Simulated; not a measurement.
# Na3ZrB: a trial structure relaxed, part 3 of 4

Where does Na3ZrB go from the start given, KNbO3 type (P4mm, No. 99)?

DFT PBE, scalar-relativistic, plane waves, PAW.

**5. The relaxation (candidate A)**

File input.yaml:

```yaml
crystal:
  lattice:
    - [3.6470281397, 0.0, 0.0]
    - [0.0, 3.6470281397, 0.0]
    - [0.0, 0.0, 8.6224619813]
  atoms:
    - { symbol: Na, position: [0.5, 0.5, 0.9602813883] }
    - { symbol: Na, position: [0.5, 0.0, 0.5716469129] }
    - { symbol: Na, position: [0.0, 0.5, 0.5716469129] }
    - { symbol: Zr, position: [0.0, 0.0, 0.2561630457] }
    - { symbol: B, position: [0.5, 0.5, 0.2822617403] }
basis:
  ecutwfc: 420
kpoints:
  mp_grid: { grid: [10, 10, 6] }
hamiltonian:
  xc: pbe
scf:
  occupations: { method: gaussian, width: 0.1 }
output:
  forces: true
  stress: true
  eigenvalues: true
relax:
  adjacent_minimum: "off"
  f_tol: 0.01
  max_steps: 80
  cell: { stress_tol: 0.05 }
```

On the command line:

```console
$ dft run input.yaml --threads 1 --pin off --max-ram 2560MiB --backend cpu --events-out ev --progress --plain --runs-dir out
```

The program printed:

```text
Warning: RAYON_NUM_THREADS=1 ignored (pool sized by the plan → 1); use --threads N
Engine: dft, x86_64-unknown-linux-gnu
Pseudopotentials: kind: paw
Pseudopotential: Na, paw, valence charge 9, recommended cutoff 420 eV (normal), Na.paw
Pseudopotential: Zr, paw, valence charge 12, recommended cutoff 420 eV (normal), Zr.paw
Pseudopotential: B, paw, valence charge 3, recommended cutoff 420 eV (normal), B.paw
Functional definition: PBE
  parameter kappa = 0.804
  parameter beta = 0.06672455060314922
  exchange = pbe_x(kappa = kappa, mu = beta*pi^2/3)
  correlation = pbe_c(beta = beta)
Crystal: 5 atoms, lattice volume = 114.686 Å³
Basis set: ecut = 420 eV, 2229 PW (Γ), exchange–correlation on 50×50×120 points (8 copies of the dense FFT grid, shifted against one another)
Bands: 26, of which v1, the nominal top of the filled ones, is band 21 counted from 1 (20 counted from 0)
Symmetry: 8 space group operations
Space group: P4mm (ITA 99), of the structure as read, at distance tolerance 4.9e-5 Å
k-points: 84 of 600 (time reversal used)
Non-local potential: Na, projectors of the file, l = 0: 3, l = 1: 2, l = 2: 1
Non-local potential: Zr, projectors of the file, l = 0: 3, l = 1: 2, l = 2: 2, l = 3: 2
Non-local potential: B, projectors of the file, l = 0: 2, l = 1: 2, l = 2: 1
PAW form: soft (Blöchl's): semilocal exchange-correlation on the pseudo side does not see the compensation charge
PAW one-centre angular grid: Na, 110 points (default); XC on 64 Gauss nodes
PAW one-centre angular grid: Zr, 590 points (default); XC on 64 Gauss nodes
PAW one-centre angular grid: B, 110 points (default); XC on 64 Gauss nodes
Initial density: superposition of atomic densities (neutral atoms: chi_scale 0, normalization atom), corrected by the library's trained network
Initial wavefunctions: pseudopotential atomic-orbital guess
Functional: x = pbe(κ = 0.804, μ = 0.2195149727645171), c = pbe(β = 0.06672455060314922)
SCF iter   1: F=—  HF=-8796.596191 eV  |F-HF|=—  |Δ(HF+E_count)|=         —  Δρ=9.39e-3  dr2=6.57e-1  ethr=1.77e-3  ⟨swp⟩=5.8  Hψ=9499  notcnv=0
preconditioner: auto → Kerker (q_TF=auto, 2.308 Å⁻¹)  [metal: Δε(μ)=0.034 eV  Ē_g=3.984 eV  σ=0.100 eV  W_gap=0.19  n_scr=26 (ndim 8)  ℏωp=11.0 eV  f_vac=0.000  D(μ)=3.54/eV (n_scr^D=26)]
SCF iter   2: F=—  HF=-8796.540135 eV  |F-HF|=—  |Δ(HF+E_count)|=   5.61e-2  Δρ=4.85e-3  dr2=2.22e-1  ethr=1.56e-3  ⟨swp⟩=1.0  Hψ=2858  notcnv=0  defer=1
SCF iter   3: F=—  HF=-8796.513836 eV  |F-HF|=—  |Δ(HF+E_count)|=   2.63e-2  Δρ=1.70e-3  dr2=1.90e-2  ethr=5.29e-4  ⟨swp⟩=1.9  Hψ=2374  notcnv=0  defer=9
SCF iter   4: F=—  HF=-8796.510747 eV  |F-HF|=—  |Δ(HF+E_count)|=   3.09e-3  Δρ=7.56e-4  dr2=2.84e-3  ethr=4.52e-5  ⟨swp⟩=2.0  Hψ=2410  notcnv=0  defer=9
SCF iter   5: F=—  HF=-8796.510262 eV  |F-HF|=—  |Δ(HF+E_count)|=   4.85e-4  Δρ=2.59e-4  dr2=1.77e-4  ethr=6.77e-6  ⟨swp⟩=2.0  Hψ=2465  notcnv=0  defer=9
SCF iter   6: F=—  HF=-8796.510247 eV  |F-HF|=—  |Δ(HF+E_count)|=   1.57e-5  Δρ=1.08e-4  dr2=2.66e-5  ethr=4.22e-7  ⟨swp⟩=2.0  Hψ=2561  notcnv=0  defer=9
SCF iter   7: F=—  HF=-8796.510243 eV  |F-HF|=—  |Δ(HF+E_count)|=   3.94e-6  Δρ=5.25e-5  dr2=4.40e-6  ethr=6.33e-8  ⟨swp⟩=2.0  Hψ=3761  notcnv=0  defer=31
SCF iter   8: F=—  HF=-8796.510242 eV  |F-HF|=—  |Δ(HF+E_count)|=   1.16e-6  Δρ=1.79e-5  dr2=1.22e-6  ethr=1.05e-8  ⟨swp⟩=2.0  Hψ=3698  notcnv=0  defer=31
SCF iter   9: F=-8796.510242 eV  HF=-8796.510242 eV  |F-HF|=4.06e-8  |Δ(HF+E_count)|=   6.46e-8  Δρ=4.90e-6  dr2=7.83e-8  ethr=2.38e-10  ⟨swp⟩=4.8  Hψ=8784  notcnv=0
SCF 1 converged in 9 iterations: F = -8796.510242 eV  dr2 = 7.83e-8
relax step   1: F+E_penalty+E_count = -8796.51024153 eV  Δ(F+E_penalty+E_count) = +0.000e0 eV  max|allowed force component| = 5.269e-2 eV/Å  Δτ_max = 0.0000 Å  P = -0.163 GPa  Ω = 114.686 Å³  (9 SCF iters, dr2 threshold 1.00e-7 eV, accepted)
Crystal: 5 atoms, lattice volume = 114.558 Å³
Basis set: ecut = 420 eV, 2221 PW (Γ), exchange–correlation on 50×50×120 points (8 copies of the dense FFT grid, shifted against one another)
Initial density: handed on by an earlier stage of this run
Initial wavefunctions: those handed on with the density
iter 1 solved again at ethr=1.52e-4 eV; its pass at ethr=3.10e-3 eV (dr2=6.40e-2 eV) is discarded
SCF iter   1: F=—  HF=-8796.502961 eV  |F-HF|=—  |Δ(HF+E_count)|=         —  Δρ=3.21e-3  dr2=5.71e-2  ethr=1.52e-4  ⟨swp⟩=1.0  Hψ=9831  notcnv=0
preconditioner: auto → Kerker (q_TF=auto, 2.308 Å⁻¹)  [metal: Δε(μ)=0.038 eV  Ē_g=3.990 eV  σ=0.100 eV  W_gap=0.21  n_scr=26 (ndim 8)  ℏωp=11.0 eV  f_vac=0.000  D(μ)=3.03/eV (n_scr^D=18)]
SCF iter   2: F=—  HF=-8796.498752 eV  |F-HF|=—  |Δ(HF+E_count)|=   4.21e-3  Δρ=1.78e-3  dr2=2.04e-2  ethr=1.36e-4  ⟨swp⟩=1.0  Hψ=2184  notcnv=0
SCF iter   3: F=—  HF=-8796.496397 eV  |F-HF|=—  |Δ(HF+E_count)|=   2.35e-3  Δρ=4.01e-4  dr2=7.96e-4  ethr=4.86e-5  ⟨swp⟩=1.3  Hψ=2214  notcnv=0
SCF iter   4: F=—  HF=-8796.496279 eV  |F-HF|=—  |Δ(HF+E_count)|=   1.18e-4  Δρ=2.09e-4  dr2=1.50e-4  ethr=1.90e-6  ⟨swp⟩=2.0  Hψ=2587  notcnv=0
SCF iter   5: F=—  HF=-8796.496251 eV  |F-HF|=—  |Δ(HF+E_count)|=   2.82e-5  Δρ=6.70e-5  dr2=1.66e-5  ethr=3.57e-7  ⟨swp⟩=2.0  Hψ=2602  notcnv=0
SCF iter   6: F=—  HF=-8796.496250 eV  |F-HF|=—  |Δ(HF+E_count)|=   1.25e-6  Δρ=2.25e-5  dr2=1.36e-6  ethr=3.96e-8  ⟨swp⟩=2.0  Hψ=2390  notcnv=0
SCF iter   7: F=—  HF=-8796.496250 eV  |F-HF|=—  |Δ(HF+E_count)|=   8.40e-8  Δρ=1.05e-5  dr2=2.08e-7  ethr=4.13e-10  ⟨swp⟩=5.3  Hψ=9215  notcnv=0
SCF iter   8: F=-8796.496250 eV  HF=-8796.496250 eV  |F-HF|=2.56e-8  |Δ(HF+E_count)|=   4.62e-8  Δρ=4.06e-6  dr2=4.09e-8  ethr=4.13e-10  ⟨swp⟩=4.0  Hψ=6366  notcnv=0
SCF 2 converged in 8 iterations: F = -8796.496250 eV  dr2 = 4.09e-8
relax step   2: F+E_penalty+E_count = -8796.49624982 eV  Δ(F+E_penalty+E_count) = +1.399e-2 eV  max|allowed force component| = 3.216e-1 eV/Å  Δτ_max = 0.0747 Å  P = +0.045 GPa  Ω = 114.558 Å³  energy of the carried Pulay correction = +1.936e-5 eV  (8 SCF iters, dr2 threshold 1.73e-7 eV, rejected (line search))
Crystal: 5 atoms, lattice volume = 114.476 Å³
iter 1 solved again at ethr=6.23e-5 eV; its pass at ethr=3.10e-3 eV (dr2=2.62e-2 eV) is discarded
SCF iter   1: F=—  HF=-8796.514408 eV  |F-HF|=—  |Δ(HF+E_count)|=         —  Δρ=2.43e-3  dr2=2.98e-2  ethr=6.23e-5  ⟨swp⟩=1.0  Hψ=9589  notcnv=0
preconditioner: auto → Kerker (q_TF=auto, 2.308 Å⁻¹)  [metal: Δε(μ)=0.004 eV  Ē_g=3.968 eV  σ=0.100 eV  W_gap=0.02  n_scr=26 (ndim 8)  ℏωp=11.0 eV  f_vac=0.000  D(μ)=3.66/eV (n_scr^D=26)]
SCF iter   2: F=—  HF=-8796.512372 eV  |F-HF|=—  |Δ(HF+E_count)|=   2.04e-3  Δρ=1.35e-3  dr2=9.55e-3  ethr=6.23e-5  ⟨swp⟩=1.0  Hψ=2184  notcnv=0
SCF iter   3: F=—  HF=-8796.511344 eV  |F-HF|=—  |Δ(HF+E_count)|=   1.03e-3  Δρ=2.91e-4  dr2=5.50e-4  ethr=2.27e-5  ⟨swp⟩=1.3  Hψ=2209  notcnv=0
SCF iter   4: F=—  HF=-8796.511263 eV  |F-HF|=—  |Δ(HF+E_count)|=   8.05e-5  Δρ=1.42e-4  dr2=8.06e-5  ethr=1.31e-6  ⟨swp⟩=2.0  Hψ=2429  notcnv=0
SCF iter   5: F=—  HF=-8796.511262 eV  |F-HF|=—  |Δ(HF+E_count)|=   1.52e-6  Δρ=5.16e-5  dr2=9.46e-6  ethr=1.92e-7  ⟨swp⟩=2.0  Hψ=2599  notcnv=0
SCF iter   6: F=—  HF=-8796.511259 eV  |F-HF|=—  |Δ(HF+E_count)|=   2.38e-6  Δρ=1.90e-5  dr2=8.83e-7  ethr=2.25e-8  ⟨swp⟩=2.0  Hψ=2459  notcnv=0
SCF iter   7: F=—  HF=-8796.511261 eV  |F-HF|=—  |Δ(HF+E_count)|=   2.26e-6  Δρ=9.18e-6  dr2=1.16e-7  ethr=2.10e-9  ⟨swp⟩=2.0  Hψ=3349  notcnv=0
SCF iter   8: F=—  HF=-8796.511261 eV  |F-HF|=—  |Δ(HF+E_count)|=   3.80e-8  Δρ=3.18e-6  dr2=2.04e-8  ethr=2.76e-10  ⟨swp⟩=2.1  Hψ=3830  notcnv=0
SCF iter   9: F=—  HF=-8796.511261 eV  |F-HF|=—  |Δ(HF+E_count)|=  8.80e-10  Δρ=6.99e-7  dr2=1.65e-9  ethr=4.86e-11  ⟨swp⟩=2.5  Hψ=3927  notcnv=0
SCF iter  10: F=—  HF=-8796.511261 eV  |F-HF|=—  |Δ(HF+E_count)|=  2.73e-11  Δρ=2.09e-7  dr2=1.34e-10  ethr=3.94e-12  ⟨swp⟩=1.9  Hψ=2335  notcnv=0
SCF iter  11: F=-8796.511261 eV  HF=-8796.511261 eV  |F-HF|=7.28e-12  |Δ(HF+E_count)|=  5.46e-12  Δρ=7.62e-8  dr2=1.37e-11  ethr=1.00e-12  ⟨swp⟩=4.0  Hψ=6390  notcnv=0
SCF 3 converged in 11 iterations: F = -8796.511261 eV  dr2 = 1.37e-11
relax step   3: F+E_penalty+E_count = -8796.51126134 eV  Δ(F+E_penalty+E_count) = -1.020e-3 eV  max|allowed force component| = 3.545e-2 eV/Å  Δτ_max = 0.0181 Å  P = +0.015 GPa  Ω = 114.476 Å³  energy of the carried Pulay correction = +3.183e-5 eV  (11 SCF iters, accepted)
Crystal: 5 atoms, lattice volume = 114.323 Å³
iter 1 solved again at ethr=4.28e-6 eV; its pass at ethr=3.10e-3 eV (dr2=1.80e-3 eV) is discarded
SCF iter   1: F=—  HF=-8796.511603 eV  |F-HF|=—  |Δ(HF+E_count)|=         —  Δρ=5.14e-4  dr2=1.83e-3  ethr=4.28e-6  ⟨swp⟩=1.8  Hψ=8866  notcnv=0
preconditioner: auto → Kerker (q_TF=auto, 2.309 Å⁻¹)  [metal: Δε(μ)=0.009 eV  Ē_g=3.972 eV  σ=0.100 eV  W_gap=0.05  n_scr=26 (ndim 8)  ℏωp=11.0 eV  f_vac=0.000  D(μ)=3.61/eV (n_scr^D=26)]
SCF iter   2: F=—  HF=-8796.511465 eV  |F-HF|=—  |Δ(HF+E_count)|=   1.39e-4  Δρ=2.79e-4  dr2=6.43e-4  ethr=4.28e-6  ⟨swp⟩=1.0  Hψ=2184  notcnv=0
SCF iter   3: F=—  HF=-8796.511386 eV  |F-HF|=—  |Δ(HF+E_count)|=   7.89e-5  Δρ=5.71e-5  dr2=2.42e-5  ethr=1.53e-6  ⟨swp⟩=1.5  Hψ=2246  notcnv=0
SCF iter   4: F=—  HF=-8796.511388 eV  |F-HF|=—  |Δ(HF+E_count)|=   2.82e-6  Δρ=2.69e-5  dr2=2.71e-6  ethr=5.76e-8  ⟨swp⟩=2.0  Hψ=2514  notcnv=0
SCF iter   5: F=—  HF=-8796.511388 eV  |F-HF|=—  |Δ(HF+E_count)|=   5.07e-7  Δρ=1.45e-5  dr2=5.30e-7  ethr=6.46e-9  ⟨swp⟩=2.5  Hψ=3160  notcnv=0
SCF iter   6: F=-8796.511388 eV  HF=-8796.511388 eV  |F-HF|=1.77e-8  |Δ(HF+E_count)|=   1.43e-7  Δρ=4.41e-6  dr2=4.37e-8  ethr=1.87e-10  ⟨swp⟩=3.0  Hψ=7699  notcnv=0
the search or the solves at the SCF's close seem to have found levels that the self-consistency loop had missed (the run counts 1). By its estimate they hold under 1e-12 electrons; where the run keeps them, the occupations were computed again with them
SCF 4 converged in 6 iterations: F = -8796.511388 eV  dr2 = 4.37e-8
relax step   4: F+E_penalty+E_count = -8796.51138782 eV  Δ(F+E_penalty+E_count) = -1.265e-4 eV  max|allowed force component| = 2.469e-2 eV/Å  Δτ_max = 0.0082 Å  P = -0.001 GPa  Ω = 114.323 Å³  energy of the carried Pulay correction = +5.521e-5 eV  (6 SCF iters, dr2 threshold 7.86e-8 eV, accepted)
Crystal: 5 atoms, lattice volume = 114.381 Å³
iter 1 solved again at ethr=2.85e-7 eV; its pass at ethr=3.10e-3 eV (dr2=1.20e-4 eV) is discarded
SCF iter   1: F=—  HF=-8796.511456 eV  |F-HF|=—  |Δ(HF+E_count)|=         —  Δρ=1.50e-4  dr2=1.19e-4  ethr=2.85e-7  ⟨swp⟩=2.9  Hψ=10419  notcnv=0
preconditioner: auto → Kerker (q_TF=auto, 2.309 Å⁻¹)  [metal: Δε(μ)=0.010 eV  Ē_g=3.973 eV  σ=0.100 eV  W_gap=0.06  n_scr=26 (ndim 8)  ℏωp=11.0 eV  f_vac=0.000  D(μ)=3.58/eV (n_scr^D=26)]
SCF iter   2: F=—  HF=-8796.511445 eV  |F-HF|=—  |Δ(HF+E_count)|=   1.01e-5  Δρ=8.26e-5  dr2=3.76e-5  ethr=2.83e-7  ⟨swp⟩=1.0  Hψ=2184  notcnv=0
SCF iter   3: F=—  HF=-8796.511447 eV  |F-HF|=—  |Δ(HF+E_count)|=   1.14e-6  Δρ=1.69e-5  dr2=1.41e-6  ethr=8.95e-8  ⟨swp⟩=2.0  Hψ=2492  notcnv=0
SCF iter   4: F=—  HF=-8796.511446 eV  |F-HF|=—  |Δ(HF+E_count)|=   2.31e-7  Δρ=7.89e-6  dr2=1.53e-7  ethr=3.36e-9  ⟨swp⟩=2.0  Hψ=2597  notcnv=0
SCF iter   5: F=-8796.511446 eV  HF=-8796.511446 eV  |F-HF|=4.97e-9  |Δ(HF+E_count)|=   1.94e-8  Δρ=2.87e-6  dr2=1.65e-8  ethr=9.07e-11  ⟨swp⟩=4.0  Hψ=6524  notcnv=0
SCF 5 converged in 5 iterations: F = -8796.511446 eV  dr2 = 1.65e-8
relax step   5: F+E_penalty+E_count = -8796.51144632 eV  Δ(F+E_penalty+E_count) = -5.850e-5 eV  max|allowed force component| = 1.323e-2 eV/Å  Δτ_max = 0.0023 Å  P = -0.006 GPa  Ω = 114.381 Å³  energy of the carried Pulay correction = +4.634e-5 eV  (5 SCF iters, dr2 threshold 3.81e-8 eV, accepted)
Crystal: 5 atoms, lattice volume = 114.425 Å³
iter 1 solved again at ethr=8.68e-8 eV; its pass at ethr=3.10e-3 eV (dr2=3.65e-5 eV) is discarded
SCF iter   1: F=—  HF=-8796.511456 eV  |F-HF|=—  |Δ(HF+E_count)|=         —  Δρ=1.00e-4  dr2=3.67e-5  ethr=8.68e-8  ⟨swp⟩=2.9  Hψ=10478  notcnv=0
preconditioner: auto → Kerker (q_TF=auto, 2.309 Å⁻¹)  [metal: Δε(μ)=0.007 eV  Ē_g=3.974 eV  σ=0.100 eV  W_gap=0.04  n_scr=26 (ndim 8)  ℏωp=11.0 eV  f_vac=0.000  D(μ)=3.57/eV (n_scr^D=26)]
SCF iter   2: F=—  HF=-8796.511463 eV  |F-HF|=—  |Δ(HF+E_count)|=   7.06e-6  Δρ=5.51e-5  dr2=1.34e-5  ethr=8.68e-8  ⟨swp⟩=1.0  Hψ=2184  notcnv=0
SCF iter   3: F=—  HF=-8796.511458 eV  |F-HF|=—  |Δ(HF+E_count)|=   5.05e-6  Δρ=8.99e-6  dr2=5.22e-7  ethr=3.20e-8  ⟨swp⟩=2.0  Hψ=2482  notcnv=0
SCF iter   4: F=—  HF=-8796.511458 eV  |F-HF|=—  |Δ(HF+E_count)|=   7.85e-7  Δρ=5.41e-6  dr2=5.16e-8  ethr=1.24e-9  ⟨swp⟩=2.0  Hψ=2463  notcnv=0
SCF iter   5: F=—  HF=-8796.511458 eV  |F-HF|=—  |Δ(HF+E_count)|=   1.37e-8  Δρ=2.21e-6  dr2=1.13e-8  ethr=2.61e-11  ⟨swp⟩=4.0  Hψ=7754  notcnv=0
SCF iter   6: F=-8796.511458 eV  HF=-8796.511458 eV  |F-HF|=4.17e-10  |Δ(HF+E_count)|=   2.64e-9  Δρ=7.22e-7  dr2=1.09e-9  ethr=2.61e-11  ⟨swp⟩=4.0  Hψ=6279  notcnv=0
SCF 6 converged in 6 iterations: F = -8796.511458 eV  dr2 = 1.09e-9
relax step   6: F+E_penalty+E_count = -8796.51145762 eV  Δ(F+E_penalty+E_count) = -1.131e-5 eV  max|allowed force component| = 2.845e-4 eV/Å  Δτ_max = 0.0021 Å  P = +0.000 GPa  Ω = 114.425 Å³  energy of the carried Pulay correction = +3.966e-5 eV  (6 SCF iters, dr2 threshold 1.09e-8 eV, accepted)
Initial wavefunctions: pseudopotential atomic-orbital guess (no wavefunctions were taken with the density)
iter 1 solved again at ethr=1.02e-8 eV; its pass at ethr=3.10e-3 eV (dr2=4.29e-6 eV) is discarded
SCF iter   1: F=—  HF=-8796.511401 eV  |F-HF|=—  |Δ(HF+E_count)|=         —  Δρ=4.13e-6  dr2=7.67e-9  ethr=1.02e-8  ⟨swp⟩=3.6  Hψ=15364  notcnv=0
SCF iter   2: F=—  HF=-8796.511410 eV  |F-HF|=—  |Δ(HF+E_count)|=   9.39e-6  Δρ=2.16e-6  dr2=2.37e-9  ethr=1.83e-11  ⟨swp⟩=2.9  Hψ=4259  notcnv=0
SCF iter   3: F=—  HF=-8796.511410 eV  |F-HF|=—  |Δ(HF+E_count)|=   2.47e-9  Δρ=1.33e-6  dr2=1.10e-9  ethr=5.65e-12  ⟨swp⟩=1.0  Hψ=2184  notcnv=0
SCF iter   4: F=—  HF=-8796.511410 eV  |F-HF|=—  |Δ(HF+E_count)|=   1.48e-9  Δρ=2.16e-7  dr2=1.34e-10  ethr=2.63e-12  ⟨swp⟩=2.0  Hψ=2593  notcnv=0
SCF iter   5: F=-8796.511410 eV  HF=-8796.511410 eV  |F-HF|=1.82e-12  |Δ(HF+E_count)|=  2.36e-11  Δρ=1.01e-7  dr2=1.96e-11  ethr=1.00e-12  ⟨swp⟩=4.1  Hψ=7611  notcnv=0
SCF 7 converged in 5 iterations: F = -8796.511410 eV  dr2 = 1.96e-11
relax step   7: F+E_penalty+E_count = -8796.51141004 eV  Δ(F+E_penalty+E_count) = +4.759e-5 eV  max|allowed force component| = 2.800e-4 eV/Å  Δτ_max = 0.0000 Å  P = +0.000 GPa  Ω = 114.425 Å³  stress off target by 9.85e-4 GPa  SCF on the basis re-selected at this cell (its energy is not comparable with the rows above)  (5 SCF iters)
basis re-selected at this cell: Δ(F+E_penalty+E_count) = +4.759e-5 eV, ΔP = -0.000 GPa vs the last step (what re-selecting the basis moved, of the pressure what is left beyond the Pulay correction that the steps carried, after the strain that the cell walked since its last selection, with what the two solves' SCF thresholds leave and, on support functions, any second-order correction that the steps lacked; it is no measure of the basis error at this ecutwfc). This SCF's stress stands 9.85e-4 GPa from its target on what of the cell is left free (relax.cell.stress_tol is 5.00e-2 GPa) and its largest allowed force component is 2.80e-4 eV/Å (relax.f_tol is 1.00e-2 eV/Å): within both
SCF converged after 5 iterations
Free energy (F): -8796.511410 eV
Harris-Foulkes:  -8796.511410 eV  (|F-HF|=1.82e-12)
Internal energy: -8796.493580 eV  (E = F + TS)
E sigma→0 (E₀):  -8796.502495 eV
Entropy (-TS):   -0.017830 eV (-3.566 meV/atom)
Fermi energy:    5.483793 eV
--- Per-component energies (eV) ---
  E_band       = -816.494627
  E_kinetic    = 734.377627
  E_local      = -5269.725243  (includes V_loc(G=0)·N_el)
  E_nonlocal   = 438.996587
  E_hartree    = 1928.079935
  E_xc         = -307.233527
  E_vxc        = -374.756745  (∫ρ·V_xc dr)
  E_paw        = -3821.479781  (= ΣΔE_a)
  E_vpaw       = -201.546788  (= ΣTr[D̂ρ^β])
  E_aug_tail   = -0.000067  (compensation charges beyond the density's cutoff)
  E_ewald      = -2499.509110
  E_smearing   = -0.017830  (= −TS)
  E_closure    = -0.000000  (closes the sum)
  Σ components = -8796.511410   (vs F -8796.511410, Δ=0.00e0)
--- Forces (eV/Å), atoms counted from 1 ---
  atom   1  Na     0.00000000     0.00000000     0.00028011
  atom   2  Na    -0.00000000     0.00000000    -0.00017750
  atom   3  Na     0.00000000     0.00000000    -0.00017750
  atom   4  Zr     0.00000000     0.00000000     0.00023050
  atom   5  B      0.00000000     0.00000000    -0.00015526
  max |Σ_I F_I| component: 3.55e-7 eV/Å
--- Stress (GPa, compression-positive) ---
        0.000560       0.000000      -0.000000
        0.000000       0.000560       0.000000
       -0.000000       0.000000      -0.000985
  P = ⅓ Tr σ = 0.0000 GPa (0.000 kbar)
--- Band table (eV; the first three rows and the last of 84) ---
  k-point 0: bands = ["-47.8608", "-47.7372", "-46.9762", "-43.3249", "-21.6453", "-21.0979", "-21.0979", "-19.9945", "-19.9945", "-19.6964", "-19.5622", "-19.5622", "-19.5589", "-18.9017", "-18.9017", "-18.8716", "-1.3540", "2.2371", "3.2134", "5.4266", "5.5235", "7.0635", "7.0635", "7.5923", "8.1629", "8.1629"]
  k-point 1: bands = ["-47.8608", "-47.7372", "-46.9762", "-43.3249", "-21.6453", "-21.0979", "-21.0979", "-19.9945", "-19.9945", "-19.6964", "-19.5622", "-19.5622", "-19.5589", "-18.9017", "-18.9017", "-18.8716", "-1.3501", "2.1394", "3.3934", "5.3580", "5.4268", "7.0634", "7.0634", "7.7510", "8.1629", "8.1629"]
  k-point 2: bands = ["-47.8608", "-47.7372", "-46.9762", "-43.3249", "-21.6453", "-21.0979", "-21.0979", "-19.9945", "-19.9945", "-19.6963", "-19.5622", "-19.5622", "-19.5589", "-18.9017", "-18.9017", "-18.8717", "-1.3421", "1.9926", "3.7672", "4.9913", "5.4271", "7.0631", "7.0631", "8.0888", "8.1630", "8.1630"]
  k-point 83: bands = ["-47.7971", "-47.7971", "-46.9744", "-43.3066", "-21.6158", "-21.2348", "-21.2348", "-20.1045", "-20.0759", "-19.6224", "-19.6224", "-19.5303", "-19.5009", "-18.9241", "-18.9241", "-18.8668", "0.0811", "4.7864", "4.7864", "5.7951", "5.8029", "5.9275", "5.9275", "7.4565", "8.0997", "8.7760"]
--- Relaxed structure (6 steps of the walk, 5 accepted, 1 SCFs on fresh bases) ---
  F+E_penalty+E_count = -8796.51141004 eV   max|allowed force component| = 2.800e-4 eV/Å   (the final SCF, on the basis selected at the relaxed cell)
  cell:  # Å, volume = 114.4251 Å³
    - [3.639637030091214, 0.0, -2.529964785941284e-34]
    - [0.0, 3.639637030091214, 0.0]
    - [-5.9814523895066384e-34, 0.0, 8.637838318344933]
  atoms:
    - { symbol: Na, position: [0.5, 0.5, 0.9617753748595883] }
    - { symbol: Na, position: [0.5, 0.0, 0.5702387115111676] }
    - { symbol: Na, position: [2.7559279808840917e-34, 0.5, 0.5702387115111676] }
    - { symbol: Zr, position: [-2.557897227766672e-34, 0.0, 0.2557312366261085] }
    - { symbol: B, position: [0.5, 0.5, 0.2840159655919681] }
```

Run time: 91 s. Hardware: 1 thread of Oxide Virtual Turin-like (Zen 5), shared host; peak memory 0.54 GiB.

Relaxation path:

```csv
step,energy from step 1 (eV/cell),largest force component (eV/Å),pressure (GPa),volume (Å³)
1,0.0000,0.0527,-0.16,114.69
2,0.0140,0.3216,0.04,114.56
3,-0.0010,0.0355,0.01,114.48
4,-0.0011,0.0247,0.00,114.32
5,-0.0012,0.0132,-0.01,114.38
6,-0.0012,0.0003,0.00,114.43
7,-0.0012,0.0003,0.00,114.43
```

Step 1 is the start. Step 7 repeats the geometry before it on a plane-wave basis chosen anew for that cell, so its energy need not be comparable with the rows above. Step 2 was tried and not accepted.

|  | before | after | change |
| --- | --- | --- | --- |
| a (Å) | 3.647 | 3.640 | -0.2 % |
| b (Å) | 3.647 | 3.640 | -0.2 % |
| c (Å) | 8.622 | 8.638 | +0.2 % |
| volume (Å³/atom) | 22.94 | 22.89 | -0.2 % |
| shortest distance (Å) | 2.579 | 2.574 | -0.2 % |
| space group (0.01 Å) | P4mm | P4mm | same |

The run keeps the 8 symmetry operations of the start, so it could not have lowered the symmetry.

(Part 3 of 4 ends here.)
